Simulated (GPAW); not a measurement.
**CH5SSn (SMILES C[S][SnH2]) at UC09-vdW/sz(dzp) (scalar-relativistic datasets)**

Wanted: energy and one-electron properties of CH5SSn. Input form: an ASE script.

The calculation is run with GPAW 26.7.0.

5 further runs of the same task are left out: 2 for a known fault of the program, 3 set aside as unsound or not needed.

## 1. The system as given

CH5SSn has 8 atoms, charge 0, and is taken as a doublet. As SMILES, `C[S][SnH2]`. Geometry: relaxed at PBE0-D4/def2-TZVP. This is one conformer, not always the lowest.

Bond lengths: C1–S2 1.815 Å, S2–Sn3 2.402 Å, C1–H4 1.090 Å, C1–H5 1.090 Å, C1–H6 1.090 Å, Sn3–H7 1.731 Å, Sn3–H8 1.723 Å. Angles: C1–S2–Sn3 100.8°, S2–C1–H4 111.2°, S2–C1–H5 111.4°, S2–C1–H6 106.6°, S2–Sn3–H7 106.1°, S2–Sn3–H8 104.6°, H4–C1–H5 109.9°, H4–C1–H6 108.6°, H5–C1–H6 108.8°, H7–Sn3–H8 110.0°.

## 2. The charge distribution at UC09-vdW/sz(dzp) (scalar-relativistic datasets)

The input, molecule.xyz:

```xyz
8

C     -0.678900     1.155500    -0.442600
S     -0.981300    -0.130400     0.801600
Sn     0.670700    -1.758700     0.179000
H     -0.974000     0.820200    -1.436400
H      0.366100     1.464800    -0.450200
H     -1.296800     2.009800    -0.165400
H      2.127300    -0.872500    -0.120900
H      0.859000    -2.745600     1.579100
```

The input, sp.py:

```python
import numpy as np
from ase.io import read
from ase.units import Debye
from gpaw import GPAW

molecule = read('molecule.xyz')
molecule.center(vacuum=5.0)
molecule.set_initial_magnetic_moments([0.333333, 0.333333, 0.333333, 0.0, 0.0, 0.0, 0.0, 0.0])

calculator = GPAW(mode='lcao',
                  basis='sz(dzp)',
                  h=0.22,
                  xc={'name': 'C09-vdW', 'backend': 'libvdwxc'},
                  occupations={'name': 'fermi-dirac', 'width': 0.0, 'fixmagmom': True},
                  maxiter=100,
                  symmetry='off',
                  txt='-')
molecule.calc = calculator

energy = molecule.get_potential_energy()
print(f'Energy                  {energy:.5f} eV')
forces = molecule.get_forces()
print('Forces (eV/Ang)')
for symbol, f in zip(molecule.symbols, forces):
    print(f'{symbol:2} {f[0]:9.4f} {f[1]:9.4f} {f[2]:9.4f}')
dipole = molecule.get_dipole_moment() / Debye
print(f'Dipole = {np.linalg.norm(dipole):.3f} D')
print('Moments:', molecule.get_magnetic_moments().round(3))
```

The run is started by

```sh
$ python3 sp.py
```

Output:

```text
__  _  _
 | _ |_)|_||  |
 |__||  | ||/\| - 26.7.0

units:  Angstrom and eV
cores:  1
OpenMP: False

Versions:
  Python: 3.12.14
  ASE:    3.29.0
  Numpy:  2.5.5
  Scipy:  1.18.1
  Libxc:  7.0.0

        _gpaw.cpython-312-aarch64-linux-gnu.so

Input parameters:
  mode=LCAO(),
  basis={'default': 'sz(dzp)'},
  h=0.22,
  maxiter=100,
  occupations=Occupations(name='fermi-dirac', width=0.0, fixmagmom=True),
  symmetry=Symmetry(point_group=False, time_reversal=False),
  xc=XC(name='C09-vdW', backend='libvdwxc')
          .--------------------------------.
         /|                                |
        / |                                |
       /  |                                |
      /   |                                |
     /    |                                |
    /     |                                |
   /      |                                |
  /       |                                |
 *        |                                |
 |        |                                |
 |        |        S                       |
 |        |         C HH                   |
 |        |           Sn  H                |
 |        |        H                       |
 |        |                                |
 |        .--------------------------------.
 |       /                                /
 |      /                                /
 |     /                                /
 |    /                                /
 |   /                                /
 |  /                                /
 | /                                /
 |/                                /
 *--------------------------------*

Atoms  # Å, Bohr magnetons
|   | symbol |        x |        y |        z |    initial magnetic moments |
|---|--------|----------|----------|----------|-----------------------------|
| 0 |      C | 5.617900 | 8.901100 | 5.993800 | ( 0.0000,  0.0000,  0.3333) |
| 1 |      S | 5.315500 | 7.615200 | 7.238000 | ( 0.0000,  0.0000,  0.3333) |
| 2 |     Sn | 6.967500 | 5.986900 | 6.615400 | ( 0.0000,  0.0000,  0.3333) |
[... 4 lines of this table left out ...]
| 7 |      H | 7.155800 | 5.000000 | 8.015500 | ( 0.0000,  0.0000,  0.0000) |

Unit cell  # Å
| periodic |         x |         y |         z |   lengths |    angles |
|----------|-----------|-----------|-----------|-----------|-----------|
|       no | 13.424100 |  0.000000 |  0.000000 | 13.424100 | 90.000000 |
|       no |  0.000000 | 14.755400 |  0.000000 | 14.755400 | 90.000000 |
|       no |  0.000000 |  0.000000 | 13.015500 | 13.015500 | 90.000000 |

Number of symmetries: 1
Symmetry operations  # r_c * U_cc + t_c -> r_c
|   | kind |            matrix            |
|---|------|------------------------------|
| 0 |  E   |  1, 0, 0,  0, 1, 0,  0, 0, 1 |

BZ-sampling:
  Number of BZ points: 1
  Number of IBZ points: 1

  Monkhorst-Pack size: [1, 1, 1]
  Monkhorst-Pack shift: [0, 0, 0]

K-points  # in reciprocal-cell coordinates
|   |                                coordinates |     weight |
|---|--------------------------------------------|------------|
| 0 | (  0.00000000,   0.00000000,   0.00000000) | 1.00000000 |

basis functions: 22
Spin-components: 2 (collinear spins)
Bands:           22
Projectors:      31
Spin-degeneracy: 1
Datatype:        <class 'float'>

  Storage: CPU
  Wave functions: 7_744 bytes (7_744 per core)

Parallelization:
  kpt:    1
  domain: 1
  band:   1

Density:
  Valence electrons: 29.0
  Components: 2
  Grid points: [60 68 60]
  Charge: 0.0  # |e|

Potential:
  Grid points: [60 68 60]

species:
  C:
    name:    Carbon
    Z:       6.0
    valence: 4
    core:    2
    charge:  0.0  # [|e|]
    file:    C.PBE.gz
    compensation charges:
      type: gauss
      rc: 0.20  # [Å]
      lmax: 2
    cutoffs:
      filter: 1.14  # [Å]
      core: 1.14  # [Å]
    projectors
    | kind |    occ | energy [eV] | rcut [Å] |
    |------|--------|-------------|----------|
    |   2s |  2.000 |     -13.751 |    0.635 |
    |   2p |  2.000 |      -5.284 |    0.635 |
    |    s |        |      13.461 |    0.635 |
    |    p |        |      21.927 |    0.635 |
    |    d |        |       0.000 |    0.635 |

    LCAO basis set for C:
      Name: sz(dzp)
      File: C.dzp.basis.gz
      Number of radial functions: 2
      Number of spherical harmonics: 4
        l=0, rc=5.5469 Bohr: 2s-sz confined orbital
        l=1, rc=6.6719 Bohr: 2p-sz confined orbital
      Number of RI-basis functions 0

  S:
    name:    Sulfur
    Z:       16.0
    valence: 6
    core:    10
    charge:  0.0  # [|e|]
    file:    S.PBE.gz
    compensation charges:
      type: gauss
      rc: 0.24  # [Å]
      lmax: 2
    cutoffs:
      filter: 1.77  # [Å]
      core: 1.66  # [Å]
    projectors
    | kind |    occ | energy [eV] | rcut [Å] |
    |------|--------|-------------|----------|
    |   3s |  2.000 |     -17.254 |    0.974 |
    |   3p |  4.000 |      -7.008 |    0.979 |
    |    s |        |       9.957 |    0.974 |
    |    p |        |      20.203 |    0.979 |
    |    d |        |       0.000 |    0.900 |

    LCAO basis set for S:
      Name: sz(dzp)
      File: S.dzp.basis.gz
      Number of radial functions: 2
      Number of spherical harmonics: 4
        l=0, rc=5.5156 Bohr: 3s-sz confined orbital
        l=1, rc=6.9375 Bohr: 3p-sz confined orbital
      Number of RI-basis functions 0

  Sn:
    name:    Tin
    Z:       50.0
    valence: 14
    core:    36
    charge:  0.0  # [|e|]
    file:    Sn.PBE.gz
    compensation charges:
      type: gauss
      rc: 0.38  # [Å]
      lmax: 2
    cutoffs:
      filter: 2.23  # [Å]
      core: 2.35  # [Å]
    projectors
    | kind |    occ | energy [eV] | rcut [Å] |
    |------|--------|-------------|----------|
    |   5s |  2.000 |     -10.538 |    1.201 |
    |   5p |  2.000 |      -3.696 |    1.270 |
    |   4d | 10.000 |     -25.845 |    1.185 |
    |    s |        |      16.674 |    1.201 |
    |    p |        |      23.515 |    1.270 |
    |    d |        |       1.367 |    1.185 |

    LCAO basis set for Sn:
      Name: sz(dzp)
      File: Sn.dzp.basis.gz
      Number of radial functions: 3
      Number of spherical harmonics: 9
        l=0, rc=7.1250 Bohr: 5s-sz confined orbital
        l=1, rc=9.5469 Bohr: 5p-sz confined orbital
        l=2, rc=4.0625 Bohr: 4d-sz confined orbital
      Number of RI-basis functions 0

  H:
    name:    Hydrogen
    Z:       1.0
    valence: 1
    core:    0
    charge:  0.0  # [|e|]
    file:    H.PBE.gz
    compensation charges:
      type: gauss
      rc: 0.15  # [Å]
      lmax: 2
    cutoffs:
      filter: 0.85  # [Å]
      core: 0.53  # [Å]
    projectors
    | kind |    occ | energy [eV] | rcut [Å] |
    |------|--------|-------------|----------|
    |   1s |  1.000 |      -6.494 |    0.476 |
    |    s |        |      20.717 |    0.476 |
    |    p |        |       0.000 |    0.476 |

    LCAO basis set for H:
      Name: sz(dzp)
      File: H.dzp.basis.gz
      Number of radial functions: 1
      Number of spherical harmonics: 1
        l=0, rc=6.4219 Bohr: 1s-sz confined orbital
      Number of RI-basis functions 0

Reference energy: -179958.392131  # eV

eigensolver:
  <gpaw.new.lcao.eigensolver.LCAOEigensolver object at 0xe3daa0b9e510>
density mixing:
  MSR1-Mixer
  Pratt-step length: 0.05
  Maximum mixing coefficient: 0.75
  Old densities: 10
  SVD Regularization: 0.005
  Good broyden scale: 1.0
  Trust region scale: 1.0
  Backstep threshold: 4.0
  History deletion threshold: 6.0
  Fourier metric: weight=20.0, sigma=0.015

occupation numbers:
  Fixed magnetic moment: 1.000
  # Zero width

FastPoissonSolver using
    Stencil: 6*3+1=19 point O(h^6) finite-difference Laplacian
    FFT axes: []
    FST axes: [np.int64(0), np.int64(2), np.int64(1)]

xc functional:
  name: vdW-C09 with libvdwxc
  Mode: serial
  Semilocal: GGA_X_C09X+LDA_C_PW with 2 nearest neighbor stencil
  Corresponding non-local functional: vdW-DF
  Local blocksize: 120 x 136 x 120
  PAW datasets: PBE
interpolation: tri-quintic # 5. degree polynomial

          .--------------------------------.
         /|                                |
        / |                                |
       /  |                                |
      /   |                                |
     /    |                                |
    /     |                                |
   /      |                                |
  /       |                                |
 *        |                                |
 |        |                                |
 |        |        S                       |
 |        |         C HH                   |
 |        |           Sn  H                |
 |        |        H                       |
 |        |                                |
 |        .--------------------------------.
 |       /                                /
 |      /                                /
 |     /                                /
 |    /                                /
 |   /                                /
 |  /                                /
 | /                                /
 |/                                /
 *--------------------------------*

Atoms  # Å, Bohr magnetons
|   | symbol |        x |        y |        z |    initial magnetic moments |
|---|--------|----------|----------|----------|-----------------------------|
| 0 |      C | 5.617900 | 8.901100 | 5.993800 | ( 0.0000,  0.0000,  0.3333) |
| 1 |      S | 5.315500 | 7.615200 | 7.238000 | ( 0.0000,  0.0000,  0.3333) |
| 2 |     Sn | 6.967500 | 5.986900 | 6.615400 | ( 0.0000,  0.0000,  0.3333) |
[... 4 lines of this table left out ...]
| 7 |      H | 7.155800 | 5.000000 | 8.015500 | ( 0.0000,  0.0000,  0.0000) |

Unit cell  # Å
| periodic |         x |         y |         z |   lengths |    angles |
|----------|-----------|-----------|-----------|-----------|-----------|
|       no | 13.424100 |  0.000000 |  0.000000 | 13.424100 | 90.000000 |
|       no |  0.000000 | 14.755400 |  0.000000 | 14.755400 | 90.000000 |
|       no |  0.000000 |  0.000000 | 13.015500 | 13.015500 | 90.000000 |

Number of symmetries: 1
Symmetry operations  # r_c * U_cc + t_c -> r_c
|   | kind |            matrix            |
|---|------|------------------------------|
| 0 |  E   |  1, 0, 0,  0, 1, 0,  0, 0, 1 |

BZ-sampling:
  Number of BZ points: 1
  Number of IBZ points: 1

  Monkhorst-Pack size: [1, 1, 1]
  Monkhorst-Pack shift: [0, 0, 0]

K-points  # in reciprocal-cell coordinates
|   |                                coordinates |     weight |
|---|--------------------------------------------|------------|
| 0 | (  0.00000000,   0.00000000,   0.00000000) | 1.00000000 |

basis functions: 22
Spin-components: 2 (collinear spins)
Bands:           22
Projectors:      31
Spin-degeneracy: 1
Datatype:        <class 'float'>

  Storage: CPU
  Wave functions: 7_744 bytes (7_744 per core)

Parallelization:
  kpt:    1
  domain: 1
  band:   1

Density:
  Valence electrons: 29.0
  Components: 2
  Grid points: [60 68 60]
  Charge: 0.0  # |e|

Potential:
  Grid points: [60 68 60]

species:
  C:
    name:    Carbon
    Z:       6.0
    valence: 4
    core:    2
    charge:  0.0  # [|e|]
    file:    C.PBE.gz
    compensation charges:
      type: gauss
      rc: 0.20  # [Å]
      lmax: 2
    cutoffs:
      filter: 1.14  # [Å]
      core: 1.14  # [Å]
    projectors
    | kind |    occ | energy [eV] | rcut [Å] |
    |------|--------|-------------|----------|
    |   2s |  2.000 |     -13.751 |    0.635 |
    |   2p |  2.000 |      -5.284 |    0.635 |
    |    s |        |      13.461 |    0.635 |
    |    p |        |      21.927 |    0.635 |
    |    d |        |       0.000 |    0.635 |

    LCAO basis set for C:
      Name: sz(dzp)
      File: C.dzp.basis.gz
      Number of radial functions: 2
      Number of spherical harmonics: 4
        l=0, rc=5.5469 Bohr: 2s-sz confined orbital
        l=1, rc=6.6719 Bohr: 2p-sz confined orbital
      Number of RI-basis functions 0

  S:
    name:    Sulfur
    Z:       16.0
    valence: 6
    core:    10
    charge:  0.0  # [|e|]
    file:    S.PBE.gz
    compensation charges:
      type: gauss
      rc: 0.24  # [Å]
      lmax: 2
    cutoffs:
      filter: 1.77  # [Å]
      core: 1.66  # [Å]
    projectors
    | kind |    occ | energy [eV] | rcut [Å] |
    |------|--------|-------------|----------|
    |   3s |  2.000 |     -17.254 |    0.974 |
    |   3p |  4.000 |      -7.008 |    0.979 |
    |    s |        |       9.957 |    0.974 |
    |    p |        |      20.203 |    0.979 |
    |    d |        |       0.000 |    0.900 |

    LCAO basis set for S:
      Name: sz(dzp)
      File: S.dzp.basis.gz
      Number of radial functions: 2
      Number of spherical harmonics: 4
        l=0, rc=5.5156 Bohr: 3s-sz confined orbital
        l=1, rc=6.9375 Bohr: 3p-sz confined orbital
      Number of RI-basis functions 0

  Sn:
    name:    Tin
    Z:       50.0
    valence: 14
    core:    36
    charge:  0.0  # [|e|]
    file:    Sn.PBE.gz
    compensation charges:
      type: gauss
      rc: 0.38  # [Å]
      lmax: 2
    cutoffs:
      filter: 2.23  # [Å]
      core: 2.35  # [Å]
    projectors
    | kind |    occ | energy [eV] | rcut [Å] |
    |------|--------|-------------|----------|
    |   5s |  2.000 |     -10.538 |    1.201 |
    |   5p |  2.000 |      -3.696 |    1.270 |
    |   4d | 10.000 |     -25.845 |    1.185 |
    |    s |        |      16.674 |    1.201 |
    |    p |        |      23.515 |    1.270 |
    |    d |        |       1.367 |    1.185 |

    LCAO basis set for Sn:
      Name: sz(dzp)
      File: Sn.dzp.basis.gz
      Number of radial functions: 3
      Number of spherical harmonics: 9
        l=0, rc=7.1250 Bohr: 5s-sz confined orbital
        l=1, rc=9.5469 Bohr: 5p-sz confined orbital
        l=2, rc=4.0625 Bohr: 4d-sz confined orbital
      Number of RI-basis functions 0

  H:
    name:    Hydrogen
    Z:       1.0
    valence: 1
    core:    0
    charge:  0.0  # [|e|]
    file:    H.PBE.gz
    compensation charges:
      type: gauss
      rc: 0.15  # [Å]
      lmax: 2
    cutoffs:
      filter: 0.85  # [Å]
      core: 0.53  # [Å]
    projectors
    | kind |    occ | energy [eV] | rcut [Å] |
    |------|--------|-------------|----------|
    |   1s |  1.000 |      -6.494 |    0.476 |
    |    s |        |      20.717 |    0.476 |
    |    p |        |       0.000 |    0.476 |

    LCAO basis set for H:
      Name: sz(dzp)
      File: H.dzp.basis.gz
      Number of radial functions: 1
      Number of spherical harmonics: 1
        l=0, rc=6.4219 Bohr: 1s-sz confined orbital
      Number of RI-basis functions 0

Reference energy: -179958.392131  # eV

eigensolver:
  <gpaw.new.lcao.eigensolver.LCAOEigensolver object at 0xe3daa0a4aba0>
density mixing:
  MSR1-Mixer
  Pratt-step length: 0.05
  Maximum mixing coefficient: 0.75
  Old densities: 10
  SVD Regularization: 0.005
  Good broyden scale: 1.0
  Trust region scale: 1.0
  Backstep threshold: 4.0
  History deletion threshold: 6.0
  Fourier metric: weight=20.0, sigma=0.015

occupation numbers:
  Fixed magnetic moment: 1.000
  # Zero width

FastPoissonSolver using
    Stencil: 6*3+1=19 point O(h^6) finite-difference Laplacian
    FFT axes: []
    FST axes: [np.int64(0), np.int64(2), np.int64(1)]

xc functional:
  name: vdW-C09 with libvdwxc
  Mode: serial
  Semilocal: GGA_X_C09X+LDA_C_PW with 2 nearest neighbor stencil
  Corresponding non-local functional: vdW-DF
  Local blocksize: 120 x 136 x 120
  PAW datasets: PBE
interpolation: tri-quintic # 5. degree polynomial

Initialization done in: 10.286 s

convergence criteria:
- Maximum [total energy] change in last 3 cyles: 0.0005 eV / valence electron
- Maximum integral of absolute [dens]ity change: 0.0001 electrons / valence electron
- Maximum integral of absolute [eigenst]ate change: 4e-08 eV^2 / valence electron
maximum number of iterations: 100

SCF iterations
|iter     |     time |      energy | eigst |  dens |  magmom |
|---------|----------|-------------|-------|-------|---------|
|iter:   1| 00:00:11 |   40.663880 |      c|       |  +1.0022|
|iter:   2| 00:00:14 |   40.766269 |      c| -0.90 |  +1.0021|
|iter:   3| 00:00:18 |   41.295872 |      c| -0.93 |  +1.0006|
[... 6 lines of this table left out ...]
|iter:  10| 00:00:45 |   41.298671c|      c| -4.42c|  +1.0000|

Converged in 10 steps
SCF loop duration: 34.141 s (3.414 s/step)
Energy contributions relative to reference atoms: (reference = -179958.392131)

Energy contributions:
  Kinetic:          43.764065
  Coulomb:         -45.172309
  Zero:              0.285096
  External:          0.000000
  Xc:               42.421818
  Entropy:           0.000000
  Spinorbit:         0.000000
  ----------------------------
  Free energy:      41.298671
  Extrapolated:     41.298671

dipole moment: (-0.011366, 0.016779, -0.280142)  # |e|*Ang

Total magnetic moment: (0.000000, 0.000000, 0.999994)

Local magnetic moments
|        x |        y |         z |
|----------|----------|-----------|
| 0.000000 | 0.000000 | -0.002996 |  # C    0
| 0.000000 | 0.000000 |  0.135783 |  # S    1
| 0.000000 | 0.000000 |  0.228674 |  # Sn   2
[... 4 lines of this table left out ...]
| 0.000000 | 0.000000 |  0.019159 |  # H    7

Fermi levels: -5.394, -4.627
Eigenvalues  # (at kpt = [0.000, 0.000, 0.000])
| band index |      eig [eV] | occ [0-1] |      eig [eV] | occ [0-1] |
|------------|---------------|-----------|---------------|-----------|
|          0 |       -27.091 |     1.000 |       -27.028 |     1.000 |
|        ... |               |           |               |           |
|          6 |       -17.126 |     1.000 |       -16.996 |     1.000 |
|          7 |       -13.453 |     1.000 |       -13.209 |     1.000 |
|          8 |       -12.381 |     1.000 |       -12.357 |     1.000 |
[... 12 lines of this table left out ...]
|         21 |         4.940 |     0.000 |         4.953 |     0.000 |

Gap: 1.149 eV
Transition (v -> c):
  (s=1, k=0, n=13, [0.00, 0.00, 0.00]) -> (s=0, k=0, n=14, [0.00, 0.00, 0.00])
No difference between direct/indirect transitions
vacuum-level: 0.000  # V
Energy                  41.29867 eV

Forces  # eV/Ang
|        x |        y |        z |
|----------|----------|----------|
|  0.03719 | -1.27689 |  0.97113 |  # C    0
| -1.69750 | -0.95474 |  2.58528 |  # S    1
| -0.23653 | -1.11384 | -1.66446 |  # Sn   2
[... 4 lines of this table left out ...]
|  0.16367 | -0.69189 |  1.23082 |  # H    7

Force computation time: 0.114  # s
Forces (eV/Ang)
C     0.0372   -1.2769    0.9711
S    -1.6975   -0.9547    2.5853
Sn   -0.2365   -1.1138   -1.6645
[... 4 lines of this table left out ...]
H     0.1637   -0.6919    1.2308
Dipole = 1.349 D
Moments: [-0.003  0.136  0.229  0.003  0.     0.001  0.025  0.019]
```

It took 45 s on 1 thread of Arm Neoverse V1, shared host; peak memory 1.8 GiB.

## 3. What came out

At UC09-vdW/sz(dzp) (scalar-relativistic datasets):

```
                                              quantity       value
energy as printed (from the program's reference atoms)  41.2987 eV
                                         dipole moment      1.35 D
                    HOMO energy (highest over α and β)    -5.39 eV
                     LUMO energy (lowest over α and β)    -4.63 eV
```
